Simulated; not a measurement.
The system is MoSe.

```
Mo Se
1.0
     3.47067    0.00000    0.00000
    -1.73533    3.00569    0.00000
     0.00000    0.00000    4.37280
Mo Se
1 1
Direct
  0.66667 0.33333 0.02544
  0.33333 0.66667 0.11843
```

The cell was built by a generator and needn't be a form met in nature.

```yaml
Program: an electronic-structure code
Task: relaxation of cell and atoms
Functional: PBEsol
Dispersion: D3(BJ)
Potentials_or_basis: built-in PAW
Cutoff: "420 eV (not typed: the program's choice for these potentials)"
k_mesh: 9 × 9 × 6
Occupations: fermi-dirac, width 0.05 eV
Spin: no spin polarisation
```

At the start: volume 22.81 Å³/atom.

**Question.** How do energy, volume and symmetry change on relaxing?

**Answer.** It ends after 17 steps and the volume is 15.45 Å³/atom (-32.3 %); space group P-6m2 (No. 187, to 0.05 Å).

Step by step:
```
step  energy change (eV)  largest force (eV/Å)  volume (Å³)
   1              0.0000                5.9402        45.62
   2             -3.0102                4.2044        49.92
   3             -4.1424                1.4604        50.64
   4             -4.7413                0.6866        46.62
   5             -5.3329                0.5633        42.13
   6             -5.7262                0.8975        37.95
   7             -6.2915                0.7321        34.12
   8             -6.3054                1.4531        30.37
   9             -6.4390                0.0175        31.66
  10             -6.4445                0.0144        31.54
  11             -6.4509                0.0595        31.67
  12             -6.4701                0.0649        31.70
  13             -6.4794                0.0573        31.32
  14             -6.4826                0.0011        30.71
  15             -6.4837                0.0001        30.89
  16             -6.4837                0.0001        30.90
  17             -6.4821                0.0001        30.90
```

Final structure:
```xyz
2
Lattice="3.1341 0.0000 0.0000 -1.5671 2.7142 0.0000 0.0000 0.0000 3.6321" Properties=species:S:1:pos:R:3 pbc="T T T"
Mo    1.5671    0.9047   -0.6468
Se    0.0000    1.8095    1.1693
```

Caveat: the volume moved by over 15 %; the plane-wave basis is chosen anew once the cell has moved, so the energies of steps on either side of that aren't comparable; the PAW data sets come from PBE, with cores solved anew for the run's functional, which leaves a small shift of forces and pressure.

Timing: the PBEsol+D3(BJ) cell relaxation behind this (2 atoms in its input) took 89 s of wall time on 2 threads of Intel Xeon at 2.5 GHz (Skylake/Cascade Lake), with a peak memory of 0.43 GiB. The command was `dft run input.yaml --threads 2 --pin off --max-ram 5632MiB --backend cpu --events-out ev --progress --plain --runs-dir out`. The host was shared with other jobs. The program was a development build.
